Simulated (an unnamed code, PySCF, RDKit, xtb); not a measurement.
# Which structure has the formula SiSF3?, part 2 of 2

Given the formula SiSF3 (odd number of electrons) and nothing else, which arrangement of the atoms is the most stable in the gas at 298.15 K, and what are its properties?

xtb, the unnamed code and PySCF; isolated molecules. The steps go on from the part before.

### Step 12. Putting it together

Energies in kcal/mol from c465b; G adds the thermal terms to the CCSD(T)/def2-SVP + MP2/def2-TZVPP - MP2/def2-SVP energy. The columns left of the relaxed level are at the tight-binding geometries.

| label | SMILES | spin | GFN2-xTB | HF/STO-3G | r2SCAN-D4/def2-SVP | B3LYP/6-31G* | HF/def2-SVP | MP2/def2-SVP | CCSD(T)/def2-SVP + MP2/def2-TZVPP - MP2/def2-SVP | G | share at equilibrium | T1 |
| --- | --- | --- | --- | --- | --- | --- | --- | --- | --- | --- | --- | --- |
| c465b | F[Si](F)(F)[S] | doublet | 0.0 | 0.0 | 0.0 | 0.0 | 0.0 | 0.0 | 0.0 | 0.0 | 100.0 % | 0.012 |
| c848 | FS[Si](F)F | doublet | 59.4 | 55.4 | 78.2 | 79.0 | 92.7 | 86.5 | 82.3 | 80.3 | < 0.1 % | 0.016 |
| c592b | FS[Si](F)F | doublet | 62.5 | 57.2 | 79.6 | 80.9 | 95.1 | 88.1 | 83.5 | 81.1 | < 0.1 % | 0.015 |

Lowest found: c465b, `F[Si](F)(F)[S]`, a doublet of point group Cs. Bond lengths: F1–Si5 1.591 Å, F2–Si5 1.591 Å, F3–Si5 1.591 Å, S4–Si5 2.116 Å. Angles: F1–Si5–F2 106.5°, F1–Si5–F3 108.9°, F1–Si5–S4 112.5°, F2–Si5–F3 108.9°, F2–Si5–S4 112.4°, F3–Si5–S4 107.6°.

```xyz
5

F     0.5184    1.1477   -0.9103
F     0.3191   -1.1063    0.2638
F     2.5443    0.2083    0.3975
S     2.1132   -1.1369   -2.2577
Si    1.3229   -0.1755   -0.5465
```

### Step 13. Density, orbitals and dipole (PBE0/def2-TZVPD)

The input, input.yaml:

```yaml
basis:
  gaussian:
    orbitals: def2-TZVPD
crystal:
  periodic: [false, false, false]
  atoms:
    - {symbol: F, position_ang: [0.518410, 1.147723, -0.910282]}
    - {symbol: F, position_ang: [0.319120, -1.106338, 0.263801]}
    - {symbol: F, position_ang: [2.544335, 0.208267, 0.397484]}
    - {symbol: S, position_ang: [2.113161, -1.136892, -2.257690]}
    - {symbol: Si, position_ang: [1.322856, -0.175530, -0.546496]}
total_charge: 0
magnetization:
  spin_polarized: true
  initial_magnetization: 1
hamiltonian:
  xc: {name: PBE0}
output: {forces: true, orbitals: {seedname: orbitals}}
```

Run with:

```
$ dft run input.yaml --threads 1 --pin off --max-ram 2610MiB --events-out events.jsonl --progress --plain --runs-dir runs
```

The program printed, shortened:

```text
Warning: RAYON_NUM_THREADS=1 ignored (pool sized by the plan → 1); use --threads N
Functional definition: PBE0
  name "PBE0"
[...]
1202 factors; their error is unknown
[...]
mean field -26858.30218309 eV, -987.0244000175 hartree, gradient 5.2e-8 eV, S^2 0.755093; 2 other end points of the search recorded, 0 dependent functions left out
[...]
reference -26858.30223490 eV, -987.0244019214 hartree; 29, 28 occupied and 180, 181 virtual orbitals, 1202 factors
Total energy: -26858.30223490 eV, -987.0244019214 hartree
Atom 0 at     0.518410     1.147723    -0.910282 Å, force     0.356388    -0.605268     0.191340 eV/Å
Atom 1 at     0.319120    -1.106338     0.263801 Å, force     0.449497     0.447702    -0.357076 eV/Å
Atom 2 at     2.544335     0.208267     0.397484 Å, force    -0.561643    -0.164341    -0.410718 eV/Å
Atom 3 at     2.113161    -1.136892    -2.257690 Å, force    -0.142729     0.174693     0.311056 eV/Å
Atom 4 at     1.322856    -0.175530    -0.546496 Å, force    -0.101514     0.147214     0.265398 eV/Å
Dipole moment:     0.077028    -0.106395    -0.191142 e Å
```

It took 44 s on 1 thread of Intel Xeon 6975P-C (Granite Rapids), shared host; peak memory 0.92 GiB.

### Step 14. Frequencies after a tight-binding relaxation (GFN2-xTB)

The input, start.xyz:

```xyz
5
c465b
F      0.518410     1.147723    -0.910282
F      0.319120    -1.106338     0.263801
F      2.544335     0.208267     0.397484
S      2.113161    -1.136892    -2.257690
Si     1.322856    -0.175530    -0.546496
```

Run with:

```
$ xtb start.xyz --gfn 2 --ohess tight --uhf 1
```

The program printed, shortened:

```text
* xtb version 6.7.1
[...]
          :  # basis functions                  32          :
[...]
          :  # electrons                        31          :
[...]
          :  Hamiltonian                  GFN2-xTB          :
[...]
          :  net charge                          0          :
          :  unpaired electrons                  1          :
[...]
   *** convergence criteria satisfied after 15 iterations ***
[...]
   *** GEOMETRY OPTIMIZATION CONVERGED AFTER 8 ITERATIONS ***
[...]
   *** convergence criteria satisfied after 3 iterations ***
[...]
         ::                     SUMMARY                     ::
         :::::::::::::::::::::::::::::::::::::::::::::::::::::
         :: total energy             -19.327336087521 Eh    ::
         :: gradient norm              0.000162494975 Eh/a0 ::
         :: HOMO-LUMO gap              7.040554455680 eV    ::
         ::.................................................::
         :: SCC energy               -19.384287198098 Eh    ::
         :: -> isotropic ES            0.049064909676 Eh    ::
         :: -> anisotropic ES          0.000090505218 Eh    ::
         :: -> anisotropic XC         -0.004157030022 Eh    ::
         :: -> dispersion             -0.003262495990 Eh    ::
         :: repulsion energy           0.056951110577 Eh    ::
         :: add. restraining           0.000000000000 Eh    ::
         :: total charge               0.000000000000 e     ::
         :::::::::::::::::::::::::::::::::::::::::::::::::::::
[...]
        16        1.5000           -0.4399600             -11.9719 (HOMO)
        17                         -0.1812244              -4.9314 (LUMO)
[...]
     #   Z          covCN         q      C6AA      α(0)
     1   9 F        0.705    -0.214    11.396     3.986
     2   9 F        0.705    -0.214    11.396     3.986
     3   9 F        0.705    -0.214    11.395     3.986
     4  16 S        0.879    -0.046   141.025    20.086
     5  14 Si       2.995     0.690   160.500    27.639
[...]
          | TOTAL ENERGY              -19.327336087521 Eh   |
          | TOTAL ENTHALPY            -19.310575576392 Eh   |
          | TOTAL FREE ENERGY         -19.346979289596 Eh   |
          | GRADIENT NORM               0.000162468760 Eh/α |
[...]
```

### Step 15. Electronic excitations (TD-PBE0/def2-SVPD)

The input, input.py:

```python
# F[Si](F)(F)[S]
from pyscf import gto, dft, tdscf

molecule = gto.Mole()
molecule.atom = '''
F      0.518410     1.147723    -0.910282
F      0.319120    -1.106338     0.263801
F      2.544335     0.208267     0.397484
S      2.113161    -1.136892    -2.257690
Si     1.322856    -0.175530    -0.546496
'''
molecule.spin = 1
molecule.basis = 'def2-svpd'
molecule.max_memory = 1860
molecule.verbose = 3
molecule.build()

mf = dft.UKS(molecule)
mf.xc = 'pbe0'
mf = mf.density_fit(auxbasis='def2-universal-jkfit')
mf.max_cycle = 100
mf.grids.level = 2
mf.kernel()
if not mf.converged:
    mf = mf.newton().run(mf.mo_coeff, mf.mo_occ)

e_final = mf.e_tot
print(f'total energy: {e_final:.8f} hartree')

td = tdscf.TDA(mf)
td.nstates = 5
td.kernel()
td.analyze()
roots = td.e * 27.211386
osc = td.oscillator_strength()
print('state   eV      nm      f')
for i, (w, f) in enumerate(zip(roots, osc), 1):
    print('%3d %9.4f %8.1f %9.5f' % (i, w, 1239.842 / w, f))
```

Run with:

```
$ OMP_NUM_THREADS=1 python input.py
```

The program printed:

```text
WARN: HOMO -0.304812944008697 >= LUMO -0.304812944008697

converged SCF energy = -986.418880668722  <S^2> = 0.75385841  2S+1 = 2.0038547
total energy: -986.41888067 hartree
Excitation energies (eV)
[0.20135654 2.74783955 5.6697107  6.08086827 6.15134501]

** Excitation energies and oscillator strengths **
state   eV      nm      f
  1    0.2014   6157.4   0.00000
  2    2.7478    451.2   0.00019
  3    5.6697    218.7   0.00093
  4    6.0809    203.9   0.00035
  5    6.1513    201.6   0.01139
```

The roots found:

```
excited state  energy (eV)  strength
            1        0.201    0.0000
            2        2.748    0.0002
            3        5.670    0.0009
            4        6.081    0.0003
            5        6.151    0.0114
```

### Step 16. The cation at the same geometry (PBE0/def2-TZVPD)

The input, input.yaml:

```yaml
crystal:
  periodic: [false, false, false]
  atoms:
    - {symbol: F, position_ang: [0.518410, 1.147723, -0.910282]}
    - {symbol: F, position_ang: [0.319120, -1.106338, 0.263801]}
    - {symbol: F, position_ang: [2.544335, 0.208267, 0.397484]}
    - {symbol: S, position_ang: [2.113161, -1.136892, -2.257690]}
    - {symbol: Si, position_ang: [1.322856, -0.175530, -0.546496]}
basis:
  gaussian:
    orbitals: def2-TZVPD
total_charge: 1
hamiltonian:
  xc: {name: PBE0}
```

Run with:

```
$ dft run input.yaml --threads 1 --pin off --max-ram 2610MiB --events-out events.jsonl --progress --plain --runs-dir runs
```

The program printed:

```text
Warning: RAYON_NUM_THREADS=1 ignored (pool sized by the plan → 1); use --threads N
Functional definition: PBE0
  name "PBE0"
  parameter a = 0.25
  parameter kappa = 0.804
  parameter beta = 0.06672455060314922
  exchange = (1 - a)*pbe_x(kappa = kappa, mu = beta*pi^2/3) + a*exact_x
  correlation = pbe_c(beta = beta)
1202 factors; their error is unknown
mean field evaluation 1: about -26832.1282 eV, gradient 9.4e1 eV
mean field evaluation 2: about -26741.3069 eV, gradient 2.3e2 eV
mean field evaluation 4: about -26845.2960 eV, gradient 1.1e1 eV
mean field evaluation 8: about -26845.4454 eV, gradient 6.5e-2 eV
mean field evaluation 16: about -26845.5039 eV, gradient 2.0e-4 eV
mean field evaluation 32: about -26845.5039 eV, gradient 5.1e-5 eV
mean field -26845.50393900 eV, -986.5540732222 hartree, gradient 2.7e-6 eV, S^2 0.000000; 2 other end points of the search recorded, 0 dependent functions left out
reference -26845.50398197 eV, -986.5540748013 hartree; 28, 28 occupied and 181, 181 virtual orbitals, 1202 factors
Total energy: -26845.50398197 eV, -986.5540748013 hartree
```

Wall time 16 s (1 thread of Intel Xeon 6975P-C (Granite Rapids), shared host); peak memory 0.66 GiB.

Difference from the parent: 12.80 eV. Only this spin of the product was run; a higher spin can lie lower.

### Step 17. The anion at the same geometry (PBE0/def2-TZVPD)

input.yaml, as its differences from that of step 16:

```diff
@@ -9,6 +9,5 @@
 basis:
-  gaussian:
-    orbitals: def2-TZVPD
-total_charge: 1
-hamiltonian:
-  xc: {name: PBE0}
+  gaussian: {orbitals: def2-TZVPD}
+total_charge: -1
+hamiltonian: {xc: {name: PBE0}}
+scf: {lower_state_search: "off"}
```

Run with:

```
$ dft run input.yaml --threads 1 --pin off --max-ram 2610MiB --events-out events.jsonl --progress --plain --runs-dir runs
```

The program printed, shortened:

```text
Warning: RAYON_NUM_THREADS=1 ignored (pool sized by the plan → 1); use --threads N
Functional definition: PBE0
  name "PBE0"
[...]
1202 factors; their error is unknown
[...]
mean field -26861.73959050 eV, -987.1507224098 hartree, gradient 4.1e-6 eV, S^2 0.000000; 0 other end points of the search recorded, 0 dependent functions left out
reference -26861.73963545 eV, -987.1507240618 hartree; 29, 29 occupied and 180, 180 virtual orbitals, 1202 factors
Total energy: -26861.73963545 eV, -987.1507240618 hartree
Checks for a lower state left out: stability, starts, cluster_reference, orbital_swaps, neighbouring_geometries, increment
```

Wall time 2.7 s (1 thread of Intel Xeon 6975P-C (Granite Rapids), shared host).

Parent less the species with the added electron: 3.44 eV.

### Step 18. The quartet at the same geometry (PBE0/def2-TZVPD)

input.yaml, as its differences from that of step 17:

```diff
@@ -9,5 +9,8 @@
 basis:
-  gaussian: {orbitals: def2-TZVPD}
-total_charge: -1
-hamiltonian: {xc: {name: PBE0}}
-scf: {lower_state_search: "off"}
+  gaussian:
+    orbitals: def2-TZVPD
+magnetization:
+  spin_polarized: true
+  initial_magnetization: 3
+hamiltonian:
+  xc: pbe0
```

Run with:

```
$ dft run input.yaml --threads 1 --pin off --max-ram 2610MiB --events-out events.jsonl --progress --plain --runs-dir runs
```

The program printed:

```text
Warning: RAYON_NUM_THREADS=1 ignored (pool sized by the plan → 1); use --threads N
Functional definition: PBE0
  name "PBE0"
  parameter a = 0.25
  parameter kappa = 0.804
  parameter beta = 0.06672455060314922
  exchange = (1 - a)*pbe_x(kappa = kappa, mu = beta*pi^2/3) + a*exact_x
  correlation = pbe_c(beta = beta)
1202 factors; their error is unknown
mean field evaluation 1: about -26845.9789 eV, gradient 4.1e1 eV
mean field evaluation 2: about -26788.2890 eV, gradient 1.1e2 eV
mean field evaluation 4: about -26851.8018 eV, gradient 6.7e0 eV
mean field evaluation 8: about -26851.9990 eV, gradient 2.0e-1 eV
mean field evaluation 16: about -26852.0593 eV, gradient 2.1e-3 eV
mean field -26852.05933219 eV, -986.7949794783 hartree, gradient 3.8e-5 eV, S^2 3.753927; 4 other end points of the search recorded, 0 dependent functions left out
reference -26852.05937312 eV, -986.7949809826 hartree; 30, 27 occupied and 179, 182 virtual orbitals, 1202 factors
Total energy: -26852.05937312 eV, -986.7949809826 hartree
```

It took 13 s on 1 thread of Intel Xeon 6975P-C (Granite Rapids), shared host; peak memory 0.63 GiB.

It lies 6.24 eV above the doublet.

### Step 19. Stability of the SCF solution (PBE0/def2-SVP)

The input, job.py:

```python
# F[Si](F)(F)[S]
from pyscf import gto, dft

mol = gto.M(
    atom=[
    ('F', (0.518410, 1.147723, -0.910282)),
    ('F', (0.319120, -1.106338, 0.263801)),
    ('F', (2.544335, 0.208267, 0.397484)),
    ('S', (2.113161, -1.136892, -2.257690)),
    ('Si', (1.322856, -0.175530, -0.546496)),
],
    spin=1,
    max_memory=1860,
    basis='def2-svp',
    verbose=3,
)

calc0 = dft.UKS(mol, xc='pbe0')
calc0 = calc0.density_fit(auxbasis='def2-universal-jkfit')
calc0.grids.level = 3
calc0.max_cycle = 100
calc0.kernel()
if not calc0.converged:
    calc0 = calc0.newton().run(calc0.mo_coeff, calc0.mo_occ)

etot = calc0.e_tot
print('E(%s) = %.9f' % ('PBE0', etot))
mo_i, mo_e, stable_i, stable_e = calc0.stability(internal=True, external=True, return_status=True)
print('stable: internal', stable_i, 'external', stable_e)
```

Run with:

```
$ OMP_NUM_THREADS=1 python job.py
```

The program printed:

```text
WARN: HOMO -0.305543090435192 >= LUMO -0.305543090435192

converged SCF energy = -986.385690698005  <S^2> = 0.7531691  2S+1 = 2.0031666
E(PBE0) = -986.385690698
<class 'pyscf.df.df_jk.DFUKS'> wavefunction is stable in the internal stability analysis
<class 'pyscf.df.df_jk.DFUKS'> wavefunction is stable in the real -> complex stability analysis
<class 'pyscf.df.df_jk.DFUKS'> wavefunction has an UHF/UKS -> GHF/GKS instability
stable: internal True external False
```

The stability test raises a flag; for an open shell a flag towards a general spinor solution can be the free rotation of the spin.

### Step 20. What came out

The summary covers parts 1 to 2.

| quantity | value |
| --- | --- |
| lowest structure found | F[Si](F)(F)[S], doublet, Cs |
| next finalist | FS[Si](F)F, doublet, 80.3 kcal/mol higher in G |
| share at equilibrium, among the finalists | 100.0 % |
| funnel | 19 starts, 8 minima at GFN2-xTB, 5 screening runs, 3 relaxed, 3 ranked |
| harmonic wavenumbers, lowest and highest (B3LYP/6-31G*) | 89 and 1011 cm⁻¹ |
| rotational constants, same geometry | 0.1341, 0.07916, 0.07834 cm⁻¹ |
| dipole moment (PBE0/def2-TZVPD) | 1.11 D |
| HOMO energy (highest over α and β) (PBE0/def2-TZVPD) | -8.50 eV |
| LUMO energy (lowest over α and β) (PBE0/def2-TZVPD) | -5.60 eV |
| lowest excitation (TD-PBE0/def2-SVPD) | 0.20 eV (f = 0.000) |
| strongest of the states computed, same level | 6.15 eV (f = 0.011) |
| vertical ionisation energy (to the singlet cation) | 12.80 eV |
| vertical electron affinity | 3.44 eV |
| vertical quartet less doublet | +6.24 eV |

The lowest structure found is `F[Si](F)(F)[S]`. The margin of 80.3 kcal/mol over the next finalist is beyond the usual error of the last level; it says nothing of structures that weren't ranked. GFN2-xTB, HF/STO-3G, r2SCAN-D4/def2-SVP, B3LYP/6-31G*, HF/def2-SVP and MP2/def2-SVP already put its bonding pattern lowest among the structures in one piece. The stability test raises a flag; for an open shell a flag towards a general spinor solution can be the free rotation of the spin. The search is not exhaustive (a finite list of starts, one conformer a finalist), so a lower isomer can't be ruled out.
